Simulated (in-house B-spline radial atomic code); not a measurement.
# Fl⁴⁺: binding energies from hole states

Aim: the cost of two holes at once in Fl⁴⁺, against the sum of the two single holes.

Method: Dirac-Hartree-Fock, average of configuration, Fermi nucleus, basis-set limit. Code: in-house B-spline radial atomic code version 1.

### 1 Starting point

| Item | Value |
| --- | --- |
| element | flerovium (Z = 114) |
| charge | +4 |
| electrons | 110 |
| configuration | [Rn] 5f14 6d9 7s1 |
| Hamiltonian | Dirac-Coulomb |
| nucleus | Fermi, rms radius 6.104 fm |

The outer shells:

[Rn] 5f14 6d9 7s1
```
[Rn] core
5f [↑↓][↑↓][↑↓][↑↓][↑↓][↑↓][↑↓]
6d [↑↓][↑↓][↑↓][↑↓][↑ ]
7s [↑ ]
```

The boxes draw the filling by Hund's rule, which heavy ions in jj coupling don't follow; these runs average over all states of the configuration.

The configuration is taken from the isoelectronic series, and need not be the lowest at this charge.

Input settings:

```ini
Z = 114
electrons = 110.0
configuration = [Rn] 5f14 6d9 7s1
hamiltonian = dirac
method = hf
spin_polarised = False
nucleus = fermi
rms_radius = 6.103572572549927
mass_number = 290
atomic_mass = 290.191875
speed_of_light = 137.035999084
```

The reference is known from an earlier run: -49712.108917 hartree in all. Up to eight levels, counted from the top:

| orbital | occupation | energy (eV) | <r> (bohr) |
| --- | --- | --- | --- |
| 6s1/2 | 2 | -225.53 | 0.8950 |
| 6p1/2 | 2 | -179.82 | 0.9476 |
| 5f5/2 | 6 | -161.33 | 0.6658 |
| 5f7/2 | 8 | -153.70 | 0.6810 |
| 6p3/2 | 4 | -123.92 | 1.160 |
| 6d3/2 | 3.6 | -67.183 | 1.406 |
| 6d5/2 | 5.4 | -62.515 | 1.489 |
| 7s1/2 | 1 | -57.021 | 1.974 |

Single holes known from earlier runs (ΔSCF): 2p3/2 28540.9 eV, 4p1/2 3083.24 eV, 4d3/2 1836.14 eV, 4d5/2 1702.24 eV, 4f5/2 1174.24 eV, 5s 933.98 eV, 5p3/2 574.17 eV, 7s 56.626 eV.

### 2 The 4f5/2 and 7s holes

In configurations, a minus sign after the shell means j = l − 1/2 and a plus sign j = l + 1/2; the count of electrons follows.

Changes to the settings of step 1:

```diff
@@ -1,4 +1,4 @@
 Z = 114
-electrons = 110.0
-configuration = [Rn] 5f14 6d9 7s1
+electrons = 108.0
+configuration = 1s2 2s2 2p6 3s2 3p6 3d10 4s2 4p6 4d10 4f-5 4f+8 5s2 5p6 5d10 5f14 6s2 6p6 6d9
 hamiltonian = dirac
```

From the run's result record (rounded, not every field):

```text
{
  "status": "converged",
  "iterations": 9,
  "energy [hartree]": {"total": -49666.37422, "kinetic": 72334.8366944, "nuclear": -138502.677445, "coulomb": 17193.1910777, "exact_exchange": -691.724547453},
  "breit [hartree]": {"gaunt": 95.23377, "retardation": -9.570538, "frequency_dependence": -2.760604},
  "qed [hartree]": {"uehling": -35.48511, "wichmann_kroll": 2.262227},
  "recoil [hartree]": 0.04403282,
  "orbitals [hartree, bohr; first row names the columns]": [
    ["name", "occ", "eps", "<r>"],
    ["1s1/2", 2.0, -7428.7673, 0.0094847],
    ["2s1/2", 2.0, -1535.2379, 0.038859],
    ["2p1/2", 2.0, -1496.1627, 0.029978],
    ["2p3/2", 4.0, -1054.4946, 0.043714],
    ["3s1/2", 2.0, -420.64946, 0.10332],
    ["3p1/2", 2.0, -401.44487, 0.095339],
    ["3p3/2", 4.0, -293.64065, 0.11972],
    ["3d3/2", 4.0, -263.60067, 0.10203],
    ["3d5/2", 6.0, -245.82767, 0.10862],
    ["4s1/2", 2.0, -126.29777, 0.2215],
    ["4p1/2", 2.0, -116.7547, 0.21681],
    ["4p3/2", 4.0, -85.482579, 0.25996],
    ["4d3/2", 4.0, -70.592471, 0.25121],
    ["4d5/2", 6.0, -65.756891, 0.2625],
    ["4f5/2", 5.0, -46.494473, 0.24289],
    ["4f7/2", 8.0, -45.09565, 0.24649],
    ["5s1/2", 2.0, -36.604159, 0.43778],
    ["5p1/2", 2.0, -32.231859, 0.44393],
    ["5p3/2", 4.0, -23.11563, 0.52579],
    ["5d3/2", 4.0, -16.639133, 0.55316],
    ["5d5/2", 6.0, -15.336023, 0.57704],
    ["5f5/2", 6.0, -7.4597812, 0.6489],
    ["5f7/2", 8.0, -7.1861633, 0.66358],
    ["6s1/2", 2.0, -9.6238697, 0.883],
    ["6p1/2", 2.0, -7.9202446, 0.93081],
    ["6p3/2", 4.0, -5.7648064, 1.1272],
    ["6d3/2", 3.6, -3.583304, 1.3328],
    ["6d5/2", 5.4, -3.3864289, 1.4027]
  ],
  "sum_r [bohr^k]": {"-1": 1216.012, "1": 49.20283, "2": 43.65287},
  "energy_minus_base [hartree]": 45.7346971
}
```

Run time: 1.4 s. Hardware: 1 thread, shared host.

energy_minus_base is the energy less that of the reference run.

### 3 The 4p1/2 and 4d5/2 holes

Input settings:

```ini
Z = 114
electrons = 108.0
configuration = 1s2 2s2 2p6 3s2 3p6 3d10 4s2 4p-1 4p+4 4d-4 4d+5 4f14 5s2 5p6 5d10 5f14 6s2 6p6 6d9 7s1
hamiltonian = dirac
method = hf
spin_polarised = False
nucleus = fermi
rms_radius = 6.103572572549927
mass_number = 290
atomic_mass = 290.191875
speed_of_light = 137.035999084
```

Result record:

```text
{
  "status": "converged",
  "iterations": 9,
  "energy [hartree]": {"total": -49534.2019484, "kinetic": 72083.132528, "nuclear": -137978.962156, "coulomb": 17043.6403813, "exact_exchange": -682.012701842},
  "breit [hartree]": {"gaunt": 94.59761, "retardation": -9.500956, "frequency_dependence": -2.781133},
  "qed [hartree]": {"uehling": -35.43562, "wichmann_kroll": 2.258243},
  "recoil [hartree]": 0.04443815,
  "orbitals [hartree, bohr; first row names the columns]": [
    ["name", "occ", "eps", "<r>"],
    ["1s1/2", 2.0, -7432.8406, 0.0094842],
    ["2s1/2", 2.0, -1538.3655, 0.038848],
    ["2p1/2", 2.0, -1499.3413, 0.029973],
    ["2p3/2", 4.0, -1057.483, 0.043696],
    ["3s1/2", 2.0, -422.8867, 0.10325],
    ["3p1/2", 2.0, -403.63047, 0.095365],
    ["3p3/2", 4.0, -295.76452, 0.11959],
    ["3d3/2", 4.0, -265.94386, 0.10193],
    ["3d5/2", 6.0, -247.97693, 0.1086],
    ["4s1/2", 2.0, -127.5756, 0.22111],
    ["4p1/2", 1.0, -118.64702, 0.217],
    ["4p3/2", 4.0, -86.745839, 0.25926],
    ["4d3/2", 4.0, -72.00187, 0.25038],
    ["4d5/2", 5.0, -67.211849, 0.26271],
    ["4f5/2", 6.0, -48.023057, 0.23991],
    ["4f7/2", 8.0, -46.529699, 0.24497],
    ["5s1/2", 2.0, -37.504826, 0.43516],
    ["5p1/2", 2.0, -33.086485, 0.4406],
    ["5p3/2", 4.0, -23.838143, 0.52154],
    ["5d3/2", 4.0, -17.333015, 0.54684],
    ["5d5/2", 6.0, -15.980458, 0.56939],
    ["5f5/2", 6.0, -8.0553402, 0.63493],
    ["5f7/2", 8.0, -7.7440997, 0.6486],
    ["6s1/2", 2.0, -10.003098, 0.87098],
    ["6p1/2", 2.0, -8.255091, 0.91734],
    ["6p3/2", 4.0, -6.023259, 1.1088],
    ["6d3/2", 3.6, -3.7747979, 1.2976],
    ["6d5/2", 5.4, -3.5619888, 1.3652],
    ["7s1/2", 1.0, -3.1254092, 1.8105]
  ],
  "sum_r [bohr^k]": {"-1": 1211.417, "1": 49.98266, "2": 45.45935},
  "energy_minus_base [hartree]": 177.906969
}
```

Wall time 1.6 s (1 thread, shared host).

### 4 The 2p3/2 and 5s holes

Input settings:

```ini
Z = 114
electrons = 108.0
configuration = 1s2 2s2 2p-2 2p+3 3s2 3p6 3d10 4s2 4p6 4d10 4f14 5s1 5p6 5d10 5f14 6s2 6p6 6d9 7s1
hamiltonian = dirac
method = hf
spin_polarised = False
nucleus = fermi
rms_radius = 6.103572572549927
mass_number = 290
atomic_mass = 290.191875
speed_of_light = 137.035999084
```

Result record:

```text
{
  "status": "converged",
  "iterations": 13,
  "energy [hartree]": {"total": -48627.3736642, "kinetic": 71234.1408764, "nuclear": -136059.939899, "coulomb": 16861.7052456, "exact_exchange": -663.279886993},
  "breit [hartree]": {"gaunt": 89.90343, "retardation": -8.716786, "frequency_dependence": -2.164742},
  "qed [hartree]": {"uehling": -35.49291, "wichmann_kroll": 2.261793},
  "recoil [hartree]": 0.04512482,
  "orbitals [hartree, bohr; first row names the columns]": [
    ["name", "occ", "eps", "<r>"],
    ["1s1/2", 2.0, -7449.2896, 0.009482],
    ["2s1/2", 2.0, -1548.188, 0.038764],
    ["2p1/2", 2.0, -1512.5616, 0.02988],
    ["2p3/2", 3.0, -1067.9776, 0.04369],
    ["3s1/2", 2.0, -426.13191, 0.10278],
    ["3p1/2", 2.0, -407.83697, 0.094689],
    ["3p3/2", 4.0, -298.1223, 0.11881],
    ["3d3/2", 4.0, -269.33412, 0.10106],
    ["3d5/2", 6.0, -250.66237, 0.10768],
    ["4s1/2", 2.0, -128.17899, 0.22043],
    ["4p1/2", 2.0, -118.93416, 0.21526],
    ["4p3/2", 4.0, -87.047025, 0.25813],
    ["4d3/2", 4.0, -72.479049, 0.24878],
    ["4d5/2", 6.0, -67.283725, 0.2603],
    ["4f5/2", 6.0, -47.834238, 0.23892],
    ["4f7/2", 8.0, -46.302652, 0.24426],
    ["5s1/2", 1.0, -37.410206, 0.43778],
    ["5p1/2", 2.0, -32.993633, 0.44047],
    ["5p3/2", 4.0, -23.724072, 0.52207],
    ["5d3/2", 4.0, -17.345173, 0.5464],
    ["5d5/2", 6.0, -15.970738, 0.57041],
    ["5f5/2", 6.0, -7.9996239, 0.6369],
    ["5f7/2", 8.0, -7.6846553, 0.65083],
    ["6s1/2", 2.0, -9.989247, 0.87034],
    ["6p1/2", 2.0, -8.280057, 0.91543],
    ["6p3/2", 4.0, -6.0222102, 1.1082],
    ["6d3/2", 3.6, -3.7827885, 1.2949],
    ["6d5/2", 5.4, -3.5632824, 1.3639],
    ["7s1/2", 1.0, -3.2787626, 1.8077]
  ],
  "sum_r [bohr^k]": {"-1": 1194.585, "1": 49.93817, "2": 45.33333},
  "energy_minus_base [hartree]": 1084.73525
}
```

It took 2 s on 1 thread, shared host.

### 5 The 4d3/2 and 5p3/2 holes

Input settings:

```ini
Z = 114
electrons = 108.0
configuration = 1s2 2s2 2p6 3s2 3p6 3d10 4s2 4p6 4d-3 4d+6 4f14 5s2 5p-2 5p+3 5d10 5f14 6s2 6p6 6d9 7s1
hamiltonian = dirac
method = hf
spin_polarised = False
nucleus = fermi
rms_radius = 6.103572572549927
mass_number = 290
atomic_mass = 290.191875
speed_of_light = 137.035999084
```

Result record:

```text
{
  "status": "converged",
  "iterations": 9,
  "energy [hartree]": {"total": -49622.3229632, "kinetic": 72281.3337261, "nuclear": -138341.497244, "coulomb": 17124.7566221, "exact_exchange": -686.916067414},
  "breit [hartree]": {"gaunt": 95.03586, "retardation": -9.539426, "frequency_dependence": -2.749292},
  "qed [hartree]": {"uehling": -35.49302, "wichmann_kroll": 2.262665},
  "recoil [hartree]": 0.0440503,
  "orbitals [hartree, bohr; first row names the columns]": [
    ["name", "occ", "eps", "<r>"],
    ["1s1/2", 2.0, -7430.2148, 0.0094847],
    ["2s1/2", 2.0, -1536.4607, 0.038854],
    ["2p1/2", 2.0, -1497.4286, 0.029973],
    ["2p3/2", 4.0, -1055.6786, 0.043705],
    ["3s1/2", 2.0, -421.38083, 0.1033],
    ["3p1/2", 2.0, -402.23473, 0.09532],
    ["3p3/2", 4.0, -294.31861, 0.11969],
    ["3d3/2", 4.0, -264.36686, 0.10213],
    ["3d5/2", 6.0, -246.54934, 0.10857],
    ["4s1/2", 2.0, -126.8751, 0.22152],
    ["4p1/2", 2.0, -117.21362, 0.21677],
    ["4p3/2", 4.0, -86.092067, 0.26023],
    ["4d3/2", 3.0, -71.392391, 0.2523],
    ["4d5/2", 6.0, -66.421706, 0.26246],
    ["4f5/2", 6.0, -47.021573, 0.24128],
    ["4f7/2", 8.0, -45.723793, 0.24655],
    ["5s1/2", 2.0, -37.098708, 0.43666],
    ["5p1/2", 2.0, -32.802645, 0.44303],
    ["5p3/2", 3.0, -23.66426, 0.52629],
    ["5d3/2", 4.0, -17.145197, 0.54972],
    ["5d5/2", 6.0, -15.780256, 0.57435],
    ["5f5/2", 6.0, -7.9528258, 0.64131],
    ["5f7/2", 8.0, -7.6330639, 0.65524],
    ["6s1/2", 2.0, -9.9679847, 0.87412],
    ["6p1/2", 2.0, -8.2411704, 0.91983],
    ["6p3/2", 4.0, -6.002821, 1.1104],
    ["6d3/2", 3.6, -3.7635463, 1.3021],
    ["6d5/2", 5.4, -3.5519037, 1.3693],
    ["7s1/2", 1.0, -3.120246, 1.8138]
  ],
  "sum_r [bohr^k]": {"-1": 1214.598, "1": 49.9348, "2": 45.62068},
  "energy_minus_base [hartree]": 89.785954
}
```

It took 1.6 s on 1 thread, shared host.

### 6 The 5s and 5s holes

Input settings:

```ini
Z = 114
electrons = 108.0
configuration = 1s2 2s2 2p6 3s2 3p6 3d10 4s2 4p6 4d10 4f14 5p6 5d10 5f14 6s2 6p6 6d9 7s1
hamiltonian = dirac
method = hf
spin_polarised = False
nucleus = fermi
rms_radius = 6.103572572549927
mass_number = 290
atomic_mass = 290.191875
speed_of_light = 137.035999084
```

Result record:

```text
{
  "status": "converged",
  "iterations": 9,
  "energy [hartree]": {"total": -49642.1815353, "kinetic": 72232.9480872, "nuclear": -138350.518561, "coulomb": 17166.0197404, "exact_exchange": -690.630801718},
  "breit [hartree]": {"gaunt": 95.07647, "retardation": -9.545791, "frequency_dependence": -2.763356},
  "qed [hartree]": {"uehling": -35.3782, "wichmann_kroll": 2.256127},
  "recoil [hartree]": 0.04397457,
  "orbitals [hartree, bohr; first row names the columns]": [
    ["name", "occ", "eps", "<r>"],
    ["1s1/2", 2.0, -7429.3572, 0.0094846],
    ["2s1/2", 2.0, -1535.3875, 0.038857],
    ["2p1/2", 2.0, -1496.4597, 0.029974],
    ["2p3/2", 4.0, -1054.646, 0.043707],
    ["3s1/2", 2.0, -420.50683, 0.10334],
    ["3p1/2", 2.0, -401.41744, 0.095341],
    ["3p3/2", 4.0, -293.54609, 0.11973],
    ["3d3/2", 4.0, -263.62827, 0.10206],
    ["3d5/2", 6.0, -245.72668, 0.10862],
    ["4s1/2", 2.0, -126.35918, 0.22207],
    ["4p1/2", 2.0, -116.97723, 0.21714],
    ["4p3/2", 4.0, -85.735226, 0.26021],
    ["4d3/2", 4.0, -71.007331, 0.25165],
    ["4d5/2", 6.0, -66.031859, 0.26307],
    ["4f5/2", 6.0, -46.733619, 0.24223],
    ["4f7/2", 8.0, -45.278588, 0.24751],
    ["5p1/2", 2.0, -32.444239, 0.44449],
    ["5p3/2", 4.0, -23.39146, 0.52696],
    ["5d3/2", 4.0, -17.101423, 0.55233],
    ["5d5/2", 6.0, -15.783019, 0.57601],
    ["5f5/2", 6.0, -7.941147, 0.64324],
    ["5f7/2", 8.0, -7.6389411, 0.65686],
    ["6s1/2", 2.0, -9.9287905, 0.87508],
    ["6p1/2", 2.0, -8.2351367, 0.92047],
    ["6p3/2", 4.0, -5.992222, 1.1138],
    ["6d3/2", 3.6, -3.7615045, 1.3032],
    ["6d5/2", 5.4, -3.5485148, 1.3711],
    ["7s1/2", 1.0, -3.1124406, 1.8175]
  ],
  "sum_r [bohr^k]": {"-1": 1214.674, "1": 49.94116, "2": 45.7386},
  "energy_minus_base [hartree]": 69.9273819
}
```

Run time: 1.5 s. Hardware: 1 thread, shared host.

### 7 Results

| two holes | ΔSCF (eV) | less the two single holes (eV) |
| --- | --- | --- |
| 4f5/2 and 7s | 1244.50 | 13.64 |
| 4p1/2 and 4d5/2 | 4841.10 | 55.62 |
| 2p3/2 and 5s | 29517.1 | 42.26 |
| 4d3/2 and 5p3/2 | 2443.20 | 32.90 |
| 5s and 5s | 1902.82 | 34.87 |

**Reading.** Two holes cost more than the sum of each, because the second electron leaves a more charged ion. The excess runs from 13.6 eV (4f5/2 and 7s) to 55.6 eV (4p1/2 and 4d5/2); it tends to be largest where both holes are compact. Two partly filled shells share a symmetry and can mix in the average, which may lower the energy, in these hole states: 4p1/2 and 4d5/2; 2p3/2 and 5s; 4d3/2 and 5p3/2; 4d3/2; 4d5/2; 5s. Values are for the free ion, measured from the vacuum level.
